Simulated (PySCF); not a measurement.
# 2,2,2-trifluoroethyl methyl ether (C₃H₅F₃O): electronic excitations at several levels of theory

Aim: compute the electronic excitations of 2,2,2-trifluoroethyl methyl ether (C₃H₅F₃O) (`COCC(F)(F)F`) at several levels, and see how far they spread and what each costs.

Computed with PySCF 2.14.0, with density-fitted response routines of our own, on a single molecule in the gas phase. Atoms are numbered from 0 throughout.

## 1. Starting geometry

12 atoms, charge 0, multiplicity 1; geometry from: GFN2-xTB. The atoms were then displaced at random by about 0.01 Å, so the start is not that level's minimum.

Bonds of the start (Å): C0–O1 1.44, O1–C2 1.40, C2–C3 1.51, C3–F4 1.37, C3–F5 1.33, C3–F6 1.34, C0–H7 1.08, C0–H8 1.08, C0–H9 1.11, C2–H10 1.11, C2–H11 1.07.

## 2. Geometry optimisation at PBE0-D3(BJ)/def2-SVP

The job: settings as JSON, then the geometry in Å.

```
{"job": {"xc": "PBE0", "basis": "def2-SVP", "d3": "d3bj", "grid": 1, "shake": 0.01, "kind": "geom"}, "charge": 0, "multiplicity": 1}
C      1.677420    -0.276710    -0.110410
O      0.628270     0.113090    -1.022720
C     -0.508440     0.692880    -0.446560
C     -1.315350    -0.292250     0.359680
F     -2.579730     0.200180     0.558390
F     -0.848660    -0.555640     1.577370
F     -1.490290    -1.468110    -0.255760
H      2.524000    -0.524170    -0.735770
H      1.365730    -1.098100     0.525470
H      1.925710     0.588270     0.541240
H     -0.237700     1.519380     0.250280
H     -1.101260     1.072920    -1.250240
```

Command:

```sh
$ OMP_NUM_THREADS=1 python probes_run.py task.json out
```

This one command runs all jobs of the session in turn.

Output:

```text
step   0  E = -491.20351902  max force = 0.047373
step   1  E = -491.20839031  max force = 0.017598
step   2  E = -491.20898289  max force = 0.004351
step   3  E = -491.20911141  max force = 0.000968
step   4  E = -491.20912811  max force = 0.000450
step   5  E = -491.20914477  max force = 0.000752
step   6  E = -491.20917396  max force = 0.001408
step   7  E = -491.20920416  max force = 0.001935
step   8  E = -491.20914736  max force = 0.001491
step   9  E = -491.20921389  max force = 0.001465
step  10  E = -491.20920622  max force = 0.000368
step  11  E = -491.20920133  max force = 0.000602
step  12  E = -491.20920107  max force = 0.000644
step  13  E = -491.20920290  max force = 0.000405
step  14  E = -491.20920428  max force = 0.000272
step  15  E = -491.20920471  max force = 0.000315
optimisation converged
```

It took 88 s on 1 thread of Arm Neoverse V1, shared host; peak memory 0.51 GiB.

The steps of the relaxation: (the energy doesn't fall at every step)

| step | energy from step 0 (eV) | largest force component (eV/Å) |
| --- | --- | --- |
| 0 | 0.0000 | 2.4360 |
| 1 | -0.1326 | 0.9049 |
| 2 | -0.1487 | 0.2237 |
| 3 | -0.1522 | 0.0498 |
| 4 | -0.1526 | 0.0231 |
| 5 | -0.1531 | 0.0387 |
| 6 | -0.1539 | 0.0724 |
| 7 | -0.1547 | 0.0995 |
| 8 | -0.1532 | 0.0767 |
| 9 | -0.1550 | 0.0753 |
| 10 | -0.1548 | 0.0189 |
| 11 | -0.1546 | 0.0310 |
| 12 | -0.1546 | 0.0331 |
| 13 | -0.1547 | 0.0208 |
| 14 | -0.1547 | 0.0140 |
| 15 | -0.1547 | 0.0162 |

Distances of close pairs at the start and the end, largest changes first:

| bond | before (Å) | after (Å) | change (Å) |
| --- | --- | --- | --- |
| C0–O1 | 1.444 | 1.404 | -0.040 |
| C3–F4 | 1.371 | 1.337 | -0.034 |
| C2–H11 | 1.069 | 1.101 | +0.033 |
| C0–H8 | 1.085 | 1.103 | +0.018 |
| C0–H7 | 1.081 | 1.098 | +0.017 |
| O1–C2 | 1.400 | 1.384 | -0.016 |
| C2–C3 | 1.507 | 1.518 | +0.011 |
| C3–F5 | 1.330 | 1.339 | +0.009 |

The final coordinates are the input of the step that follows.

| at the end point | value |
| --- | --- |
| point group (found at 0.08 Å tolerance) | C1 |
| rotational constants (GHz, main isotopes) | 4.654, 1.822, 1.759 |
| dipole moment (D) | 2.08 |

## 3. Excited states and response: HF/def2-SVPD

The job: settings as JSON, then the geometry in Å.

```
{"job": {"kind": "uv", "xc": "HF", "basis": "def2-SVPD", "ip": true}, "charge": 0, "multiplicity": 1}
C      1.716540    -0.069425    -0.172836
O      0.572270    -0.014868    -0.983721
C     -0.547274     0.556841    -0.405494
C     -1.376333    -0.422217     0.405935
F     -2.458828     0.197741     0.887247
F     -0.697140    -0.915190     1.449410
F     -1.783955    -1.454327    -0.328293
H      2.546661    -0.406784    -0.807952
H      1.607599    -0.771800     0.670453
H      1.969223     0.928604     0.233977
H     -0.301456     1.409801     0.256162
H     -1.199895     0.927492    -1.211205
```

Method: TDDFT HF/def2-SVPD, vertical, gas phase, core orbitals frozen in the response.

Output:

```text
final grid: 106504 points
cycle   1  E = -489.1219612820  dE =  1.333e+00  |g| = 9.981e-01  |ddm| = 4.014e+00
cycle   2  E = -489.2736113982  dE = -1.517e-01  |g| = 5.819e-01  |ddm| = 1.473e+00
cycle   3  E = -489.3311276376  dE = -5.752e-02  |g| = 7.604e-02  |ddm| = 5.921e-01
cycle   4  E = -489.3327634406  dE = -1.636e-03  |g| = 2.148e-02  |ddm| = 1.271e-01
cycle   5  E = -489.3329072244  dE = -1.438e-04  |g| = 4.593e-03  |ddm| = 3.869e-02
cycle   6  E = -489.3329154727  dE = -8.248e-06  |g| = 1.967e-03  |ddm| = 1.095e-02
cycle   7  E = -489.3329165742  dE = -1.101e-06  |g| = 4.634e-04  |ddm| = 3.595e-03
cycle   8  E = -489.3329166625  dE = -8.823e-08  |g| = 1.079e-04  |ddm| = 9.867e-04
cycle   9  E = -489.3329166685  dE = -6.027e-09  |g| = 2.637e-05  |ddm| = 2.732e-04
cycle  10  E = -489.3329166689  dE = -3.685e-10  |g| = 8.095e-06  |ddm| = 8.246e-05
converged SCF energy = -489.3329166689

Static polarisability (au): isotropic 41.497, principal 38.696 39.094 46.701

Singlet excitations
state   eV       nm        f      main configurations
  1   9.7070    127.7   0.02540   H->L 0.59, H->L+2 0.09, H->L+4 0.08
  2  10.3195    120.1   0.05088   H->L+1 0.20, H->L 0.18, H->L+3 0.17
  3  10.9208    113.5   0.05366   H-1->L 0.53, H-1->L+2 0.09
  4  11.0291    112.4   0.02995   H->L+1 0.46, H->L+3 0.20, H->L+2 0.08
  5  11.2396    110.3   0.04647   H->L+3 0.30, H->L+4 0.20, H->L+6 0.09
  6  11.3930    108.8   0.01874   H->L+2 0.21, H-1->L+1 0.13, H->L+7 0.12
  7  11.6317    106.6   0.03098   H->L+2 0.23, H-1->L+1 0.21, H-2->L 0.13
  8  11.8215    104.9   0.08116   H->L+6 0.28, H-1->L+3 0.09, H->L+5 0.09
  9  11.9056    104.1   0.03911   H-1->L+3 0.19, H->L+6 0.13, H-2->L 0.13
 10  12.1180    102.3   0.02607   H->L+8 0.41, H->L+5 0.12, H->L+9 0.12

Triplet excitations (Tamm-Dancoff, eV): 9.2011 9.6252 10.1694 10.4871
Vertical ionisation energy (delta-SCF) = 9.8213 eV
```

It took 18 s on 1 thread of Arm Neoverse V1, shared host; peak memory 0.72 GiB.

Frontier orbitals and where they lie:

| orbital | eV | atoms |
| --- | --- | --- |
| HOMO−3 | -15.69 | C0 21 %, C2 19 %, C3 10 % |
| HOMO−2 | -15.16 | C0 25 %, C2 24 %, H7 13 % |
| HOMO−1 | -13.78 | O1 46 %, C0 18 %, C2 11 % |
| HOMO | -12.38 | O1 50 %, C0 15 %, H8 8 % |
| LUMO | 2.49 | C0 23 %, C2 15 %, C3 10 % |
| LUMO+1 | 3.14 | C0 16 %, F4 13 %, H7 11 % |
| LUMO+2 | 3.50 | O1 20 %, F5 17 %, F4 12 % |

With each of the 10 states as a Gaussian band of 0.4 eV half-width at 1/e, the curve within the window shown has maxima at 105 nm (ε 6,900) L/(mol cm). Beyond the last state computed it falls off for lack of states. The curve at chosen wavelengths:

```json
{"nm": "100", "ε (L/mol/cm)": "1437"}
{"nm": "101", "ε (L/mol/cm)": "2584"}
{"nm": "103", "ε (L/mol/cm)": "5434"}
{"nm": "104", "ε (L/mol/cm)": "6487"}
{"nm": "106", "ε (L/mol/cm)": "6818"}
{"nm": "107", "ε (L/mol/cm)": "6385"}
{"nm": "109", "ε (L/mol/cm)": "5691"}
{"nm": "110", "ε (L/mol/cm)": "5610"}
{"nm": "112", "ε (L/mol/cm)": "5411"}
{"nm": "113", "ε (L/mol/cm)": "5049"}
{"nm": "114", "ε (L/mol/cm)": "4505"}
{"nm": "116", "ε (L/mol/cm)": "3341"}
{"nm": "117", "ε (L/mol/cm)": "2945"}
{"nm": "119", "ε (L/mol/cm)": "2578"}
{"nm": "120", "ε (L/mol/cm)": "2466"}
{"nm": "122", "ε (L/mol/cm)": "2120"}
{"nm": "123", "ε (L/mol/cm)": "1902"}
{"nm": "124", "ε (L/mol/cm)": "1700"}
{"nm": "126", "ε (L/mol/cm)": "1412"}
{"nm": "127", "ε (L/mol/cm)": "1306"}
{"nm": "129", "ε (L/mol/cm)": "1061"}
{"nm": "130", "ε (L/mol/cm)": "904"}
{"nm": "132", "ε (L/mol/cm)": "564"}
{"nm": "133", "ε (L/mol/cm)": "412"}
{"nm": "135", "ε (L/mol/cm)": "187"}
{"nm": "136", "ε (L/mol/cm)": "117"}
```

Further results of this job:

| property | computed |
| --- | --- |
| dipole moment (D) | 2.46 |
| polarisability (Å³) | 6.15 |
| HOMO–LUMO gap (eV) | 14.86 |
| −ε(HOMO) (eV) | 12.38 |

## 4. TDDFT and polarisability: LDA/def2-SVPD

Same as in step 3 but for these lines:

```diff
@@ -1,2 +1,2 @@
-{"job": {"kind": "uv", "xc": "HF", "basis": "def2-SVPD", "ip": true}, "charge": 0, "multiplicity": 1}
+{"job": {"kind": "uv", "xc": "LDA", "basis": "def2-SVPD", "ip": true}, "charge": 0, "multiplicity": 1}
 C      1.716540    -0.069425    -0.172836
```

Method: TDDFT LDA/def2-SVPD, vertical, gas phase, core orbitals frozen in the response.

Output:

```text
coarse grid: 10704 points
cycle   1  E = -488.0547064276  dE =  8.990e-01  |g| = 8.857e-01  |ddm| = 4.402e+00
cycle   2  E = -487.5872792055  dE =  4.674e-01  |g| = 1.861e+00  |ddm| = 2.441e+00
cycle   3  E = -488.1938325766  dE = -6.066e-01  |g| = 1.701e-01  |ddm| = 1.724e+00
cycle   4  E = -488.1979849657  dE = -4.152e-03  |g| = 9.325e-02  |ddm| = 2.229e-01
cycle   5  E = -488.1993901280  dE = -1.405e-03  |g| = 2.157e-02  |ddm| = 8.081e-02
cycle   6  E = -488.1994670390  dE = -7.691e-05  |g| = 7.521e-03  |ddm| = 2.431e-02
cycle   7  E = -488.1994797199  dE = -1.268e-05  |g| = 1.072e-03  |ddm| = 8.865e-03
cycle   8  E = -488.1994798862  dE = -1.663e-07  |g| = 5.356e-04  |ddm| = 1.359e-03
final grid: 106504 points
cycle   9  E = -488.2498089491  dE = -5.861e-05  |g| = 4.931e-03  |ddm| = 8.360e-02
cycle  10  E = -488.2498002996  dE =  8.649e-06  |g| = 8.572e-03  |ddm| = 1.036e-02
cycle  11  E = -488.2498133790  dE = -1.308e-05  |g| = 7.533e-04  |ddm| = 6.725e-03
cycle  12  E = -488.2498134744  dE = -9.539e-08  |g| = 3.083e-04  |ddm| = 1.021e-03
cycle  13  E = -488.2498134930  dE = -1.863e-08  |g| = 9.853e-05  |ddm| = 3.766e-04
cycle  14  E = -488.2498134945  dE = -1.548e-09  |g| = 3.037e-05  |ddm| = 9.920e-05
cycle  15  E = -488.2498134947  dE = -1.721e-10  |g| = 4.357e-06  |ddm| = 3.348e-05
converged SCF energy = -488.2498134947

Static polarisability (au): isotropic 48.617, principal 44.918 45.786 55.146

Singlet excitations
state   eV       nm        f      main configurations
  1   6.5529    189.2   0.01863   H->L 0.99
  2   7.3388    168.9   0.00812   H->L+1 0.92
  3   7.4245    167.0   0.01504   H->L+2 0.94
  4   7.7120    160.8   0.02680   H->L+3 0.98
  5   7.9486    156.0   0.00158   H->L+4 0.98
  6   8.0449    154.1   0.01969   H-1->L 0.96
  7   8.3302    148.8   0.01601   H->L+5 0.98
  8   8.5464    145.1   0.00663   H->L+6 0.99
  9   8.7735    141.3   0.02022   H-1->L+1 0.86, H->L+7 0.11
 10   8.8897    139.5   0.01500   H->L+7 0.83, H-1->L+1 0.08

Triplet excitations (Tamm-Dancoff, eV): 6.4060 7.0571 7.3359 7.5780
Vertical ionisation energy (delta-SCF) = 10.3222 eV
```

Wall time 39 s (1 thread of Arm Neoverse V1, shared host); peak memory 0.55 GiB.

Key values: HOMO -6.70 eV, LUMO -0.21 eV; lowest singlet 6.55 eV.

## 5. TDDFT and polarisability: PBE/def2-SVPD

Same as in step 4 but for these lines:

```diff
@@ -1,2 +1,2 @@
-{"job": {"kind": "uv", "xc": "LDA", "basis": "def2-SVPD", "ip": true}, "charge": 0, "multiplicity": 1}
+{"job": {"kind": "uv", "xc": "PBE", "basis": "def2-SVPD", "ip": true}, "charge": 0, "multiplicity": 1}
 C      1.716540    -0.069425    -0.172836
```

With the program's defaults for keys left out, this is: TDDFT PBE/def2-SVPD, vertical, gas phase, core orbitals frozen in the response.

Output:

```text
coarse grid: 10704 points
cycle   1  E = -490.9785515381  dE =  9.134e-01  |g| = 9.210e-01  |ddm| = 4.360e+00
cycle   2  E = -490.5072092178  dE =  4.713e-01  |g| = 1.888e+00  |ddm| = 2.433e+00
cycle   3  E = -491.1260331632  dE = -6.188e-01  |g| = 1.620e-01  |ddm| = 1.748e+00
cycle   4  E = -491.1297187061  dE = -3.686e-03  |g| = 9.279e-02  |ddm| = 2.193e-01
cycle   5  E = -491.1311336072  dE = -1.415e-03  |g| = 2.045e-02  |ddm| = 8.322e-02
cycle   6  E = -491.1312060011  dE = -7.239e-05  |g| = 7.066e-03  |ddm| = 2.475e-02
cycle   7  E = -491.1312173967  dE = -1.140e-05  |g| = 9.854e-04  |ddm| = 8.345e-03
cycle   8  E = -491.1312175412  dE = -1.446e-07  |g| = 4.676e-04  |ddm| = 1.290e-03
final grid: 106504 points
cycle   9  E = -491.2270385995  dE = -3.114e-05  |g| = 1.737e-02  |ddm| = 1.019e-01
cycle  10  E = -491.2268982647  dE =  1.403e-04  |g| = 3.299e-02  |ddm| = 3.962e-02
cycle  11  E = -491.2270937062  dE = -1.954e-04  |g| = 2.642e-03  |ddm| = 2.647e-02
cycle  12  E = -491.2270953502  dE = -1.644e-06  |g| = 4.629e-04  |ddm| = 3.133e-03
cycle  13  E = -491.2270953819  dE = -3.174e-08  |g| = 1.924e-04  |ddm| = 5.417e-04
cycle  14  E = -491.2270953879  dE = -5.999e-09  |g| = 3.471e-05  |ddm| = 1.691e-04
cycle  15  E = -491.2270953882  dE = -2.237e-10  |g| = 1.164e-05  |ddm| = 4.991e-05
converged SCF energy = -491.2270953882

Static polarisability (au): isotropic 48.270, principal 44.639 45.401 54.769

Singlet excitations
state   eV       nm        f      main configurations
  1   6.5100    190.5   0.01873   H->L 0.99
  2   7.2931    170.0   0.00710   H->L+2 0.91, H->L+1 0.09
  3   7.3639    168.4   0.01155   H->L+1 0.89, H->L+2 0.09
  4   7.6729    161.6   0.02680   H->L+3 0.98
  5   7.8403    158.1   0.00129   H->L+4 0.98
  6   8.0360    154.3   0.01799   H-1->L 0.97
  7   8.2780    149.8   0.01718   H->L+5 0.98
  8   8.5203    145.5   0.00646   H->L+6 0.99
  9   8.7901    141.0   0.00387   H-1->L+2 0.56, H-1->L+1 0.35
 10   8.8214    140.5   0.02013   H-1->L+2 0.43, H-1->L+1 0.38, H->L+7 0.18

Triplet excitations (Tamm-Dancoff, eV): 6.3698 7.0277 7.1946 7.5207
Vertical ionisation energy (delta-SCF) = 10.1430 eV
```

Wall time 61 s (1 thread of Arm Neoverse V1, shared host); peak memory 0.65 GiB.

Key values: HOMO -6.58 eV, LUMO -0.11 eV; lowest singlet 6.51 eV.

## 6. Ultraviolet spectrum: B3LYP/def2-SVPD

Same as in step 5 but for these lines:

```diff
@@ -1,2 +1,2 @@
-{"job": {"kind": "uv", "xc": "PBE", "basis": "def2-SVPD", "ip": true}, "charge": 0, "multiplicity": 1}
+{"job": {"kind": "uv", "xc": "B3LYP", "basis": "def2-SVPD", "ip": true}, "charge": 0, "multiplicity": 1}
 C      1.716540    -0.069425    -0.172836
```

Method: TDDFT B3LYP/def2-SVPD, vertical, gas phase, core orbitals frozen in the response.

Output:

```text
coarse grid: 10704 points
cycle   1  E = -491.4987446761  dE =  9.950e-01  |g| = 9.602e-01  |ddm| = 4.352e+00
cycle   2  E = -491.2475454429  dE =  2.512e-01  |g| = 1.568e+00  |ddm| = 2.063e+00
cycle   3  E = -491.6590777272  dE = -4.115e-01  |g| = 9.044e-02  |ddm| = 1.282e+00
cycle   4  E = -491.6599656150  dE = -8.879e-04  |g| = 6.048e-02  |ddm| = 1.292e-01
cycle   5  E = -491.6605879509  dE = -6.223e-04  |g| = 1.117e-02  |ddm| = 5.462e-02
cycle   6  E = -491.6606079350  dE = -1.998e-05  |g| = 3.251e-03  |ddm| = 1.245e-02
cycle   7  E = -491.6606102675  dE = -2.333e-06  |g| = 3.509e-04  |ddm| = 3.980e-03
final grid: 106504 points
cycle   8  E = -491.7354248575  dE = -4.024e-05  |g| = 6.436e-03  |ddm| = 7.441e-02
cycle   9  E = -491.7354176913  dE =  7.166e-06  |g| = 9.214e-03  |ddm| = 1.287e-02
cycle  10  E = -491.7354323735  dE = -1.468e-05  |g| = 6.426e-04  |ddm| = 7.162e-03
cycle  11  E = -491.7354324582  dE = -8.474e-08  |g| = 1.828e-04  |ddm| = 8.507e-04
cycle  12  E = -491.7354324644  dE = -6.157e-09  |g| = 7.547e-05  |ddm| = 2.180e-04
cycle  13  E = -491.7354324653  dE = -9.154e-10  |g| = 1.691e-05  |ddm| = 7.128e-05
converged SCF energy = -491.7354324653

Static polarisability (au): isotropic 46.210, principal 42.875 43.490 52.264

Singlet excitations
state   eV       nm        f      main configurations
  1   7.2706    170.5   0.01986   H->L 0.97
  2   8.0648    153.7   0.01676   H->L+2 0.59, H->L+1 0.37
  3   8.1630    151.9   0.00862   H->L+1 0.61, H->L+2 0.33
  4   8.4596    146.6   0.03107   H->L+3 0.82, H->L+4 0.16
  5   8.6875    142.7   0.00201   H->L+4 0.80, H->L+3 0.14
  6   8.7563    141.6   0.01978   H-1->L 0.94
  7   9.1323    135.8   0.01948   H->L+5 0.85, H->L+6 0.11
  8   9.3682    132.3   0.00699   H->L+6 0.83, H->L+5 0.10
  9   9.5105    130.4   0.03269   H-1->L+2 0.56, H-1->L+1 0.33
 10   9.6014    129.1   0.00212   H-1->L+1 0.56, H->L+7 0.21, H-1->L+2 0.15

Triplet excitations (Tamm-Dancoff, eV): 7.1074 7.7020 8.0375 8.3008
Vertical ionisation energy (delta-SCF) = 10.5631 eV
```

Run time: 53 s. Hardware: 1 thread of Arm Neoverse V1, shared host; peak memory 0.81 GiB.

This run: HOMO -7.99 eV, LUMO 0.28 eV; lowest singlet 7.27 eV.

## 7. Ultraviolet spectrum: PBE0/def2-SVPD

Same as in step 6 but for these lines:

```diff
@@ -1,2 +1,2 @@
-{"job": {"kind": "uv", "xc": "B3LYP", "basis": "def2-SVPD", "ip": true}, "charge": 0, "multiplicity": 1}
+{"job": {"kind": "uv", "xc": "PBE0", "basis": "def2-SVPD", "ip": true}, "charge": 0, "multiplicity": 1}
 C      1.716540    -0.069425    -0.172836
```

Level: TDDFT PBE0/def2-SVPD, vertical, gas phase, core orbitals frozen in the response.

Output:

```text
coarse grid: 10704 points
cycle   1  E = -491.0204069980  dE =  1.009e+00  |g| = 9.035e-01  |ddm| = 4.158e+00
cycle   2  E = -490.8530374184  dE =  1.674e-01  |g| = 1.363e+00  |ddm| = 1.893e+00
cycle   3  E = -491.1643486811  dE = -3.113e-01  |g| = 7.216e-02  |ddm| = 1.148e+00
cycle   4  E = -491.1649307313  dE = -5.821e-04  |g| = 4.609e-02  |ddm| = 1.010e-01
cycle   5  E = -491.1652970787  dE = -3.663e-04  |g| = 9.336e-03  |ddm| = 4.527e-02
cycle   6  E = -491.1653110521  dE = -1.397e-05  |g| = 2.445e-03  |ddm| = 1.008e-02
cycle   7  E = -491.1653123142  dE = -1.262e-06  |g| = 3.148e-04  |ddm| = 2.960e-03
final grid: 106504 points
cycle   8  E = -491.2365772530  dE = -3.282e-05  |g| = 9.981e-03  |ddm| = 7.104e-02
cycle   9  E = -491.2365598621  dE =  1.739e-05  |g| = 1.422e-02  |ddm| = 2.050e-02
cycle  10  E = -491.2365959101  dE = -3.605e-05  |g| = 1.001e-03  |ddm| = 1.179e-02
cycle  11  E = -491.2365961430  dE = -2.330e-07  |g| = 1.943e-04  |ddm| = 1.260e-03
cycle  12  E = -491.2365961493  dE = -6.243e-09  |g| = 8.697e-05  |ddm| = 2.338e-04
cycle  13  E = -491.2365961504  dE = -1.126e-09  |g| = 1.982e-05  |ddm| = 7.834e-05
cycle  14  E = -491.2365961505  dE = -7.367e-11  |g| = 3.547e-06  |ddm| = 2.468e-05
converged SCF energy = -491.2365961505

Static polarisability (au): isotropic 45.671, principal 42.343 42.975 51.695

Singlet excitations
state   eV       nm        f      main configurations
  1   7.5264    164.7   0.01966   H->L 0.94
  2   8.2964    149.4   0.01966   H->L+2 0.75, H->L+1 0.16
  3   8.4681    146.4   0.00949   H->L+1 0.82, H->L+2 0.12
  4   8.7472    141.7   0.03483   H->L+3 0.76, H->L+4 0.23
  5   8.9875    138.0   0.00203   H->L+4 0.68, H->L+3 0.18
  6   9.0359    137.2   0.01879   H-1->L 0.88
  7   9.4146    131.7   0.02041   H->L+5 0.82, H->L+6 0.14
  8   9.6601    128.3   0.00767   H->L+6 0.76, H->L+5 0.11
  9   9.7810    126.8   0.04062   H-1->L+2 0.64, H-1->L+1 0.18
 10   9.9126    125.1   0.00203   H-1->L+1 0.47, H->L+7 0.40

Triplet excitations (Tamm-Dancoff, eV): 7.3062 7.8791 8.3142 8.5243
Vertical ionisation energy (delta-SCF) = 10.5162 eV
```

It took 59 s on 1 thread of Arm Neoverse V1, shared host; peak memory 0.81 GiB.

In short: HOMO -8.21 eV, LUMO 0.60 eV; lowest singlet 7.53 eV.

## 8. Excited states and response: BHandHLYP/def2-SVPD

Same as in step 7 but for these lines:

```diff
@@ -1,2 +1,2 @@
-{"job": {"kind": "uv", "xc": "PBE0", "basis": "def2-SVPD", "ip": true}, "charge": 0, "multiplicity": 1}
+{"job": {"kind": "uv", "xc": "BHandHLYP", "basis": "def2-SVPD", "ip": true}, "charge": 0, "multiplicity": 1}
 C      1.716540    -0.069425    -0.172836
```

With the program's defaults for keys left out, this is: TDDFT BHandHLYP/def2-SVPD, vertical, gas phase, core orbitals frozen in the response.

Output:

```text
coarse grid: 10704 points
cycle   1  E = -491.2935999292  dE =  1.119e+00  |g| = 9.519e-01  |ddm| = 4.131e+00
cycle   2  E = -491.2691493250  dE =  2.445e-02  |g| = 1.074e+00  |ddm| = 1.713e+00
cycle   3  E = -491.4597621874  dE = -1.906e-01  |g| = 5.977e-02  |ddm| = 8.981e-01
cycle   4  E = -491.4603013996  dE = -5.392e-04  |g| = 3.002e-02  |ddm| = 8.304e-02
cycle   5  E = -491.4604630962  dE = -1.617e-04  |g| = 8.715e-03  |ddm| = 3.403e-02
cycle   6  E = -491.4604762108  dE = -1.311e-05  |g| = 1.708e-03  |ddm| = 8.153e-03
cycle   7  E = -491.4604767980  dE = -5.873e-07  |g| = 3.104e-04  |ddm| = 2.329e-03
final grid: 106504 points
cycle   8  E = -491.5098041691  dE = -1.925e-05  |g| = 3.204e-03  |ddm| = 4.661e-02
cycle   9  E = -491.5098043654  dE = -1.963e-07  |g| = 3.180e-03  |ddm| = 6.424e-03
cycle  10  E = -491.5098060214  dE = -1.656e-06  |g| = 2.181e-04  |ddm| = 2.459e-03
cycle  11  E = -491.5098060290  dE = -7.594e-09  |g| = 1.194e-04  |ddm| = 3.760e-04
cycle  12  E = -491.5098060322  dE = -3.152e-09  |g| = 2.032e-05  |ddm| = 1.517e-04
cycle  13  E = -491.5098060323  dE = -7.481e-11  |g| = 6.676e-06  |ddm| = 2.247e-05
converged SCF energy = -491.5098060323

Static polarisability (au): isotropic 43.888, principal 40.809 41.311 49.545

Singlet excitations
state   eV       nm        f      main configurations
  1   8.2946    149.5   0.02021   H->L 0.82, H->L+2 0.10
  2   9.0192    137.5   0.02763   H->L+2 0.40, H->L+1 0.17, H->L+3 0.12
  3   9.3592    132.5   0.01277   H->L+1 0.73, H->L+3 0.11
  4   9.5928    129.2   0.04615   H->L+3 0.53, H->L+4 0.37
  5   9.7212    127.5   0.01197   H-1->L 0.77, H-1->L+2 0.13
  6   9.8631    125.7   0.00669   H->L+2 0.37, H->L+4 0.34, H->L+3 0.13
  7  10.2804    120.6   0.02202   H->L+5 0.53, H->L+6 0.28
  8  10.4442    118.7   0.05096   H-1->L+2 0.29, H-1->L+1 0.29, H-1->L+3 0.10
  9  10.5220    117.8   0.00971   H->L+6 0.33, H->L+7 0.31, H->L+5 0.14
 10  10.6573    116.3   0.01550   H-1->L+1 0.39, H-1->L+3 0.18, H-2->L 0.11

Triplet excitations (Tamm-Dancoff, eV): 8.0245 8.5756 9.1716 9.2740
Vertical ionisation energy (delta-SCF) = 10.6909 eV
```

It took 63 s on 1 thread of Arm Neoverse V1, shared host; peak memory 0.81 GiB.

Key values: HOMO -9.84 eV, LUMO 1.03 eV; lowest singlet 8.29 eV.

(Part 1 of 2 ends here.)
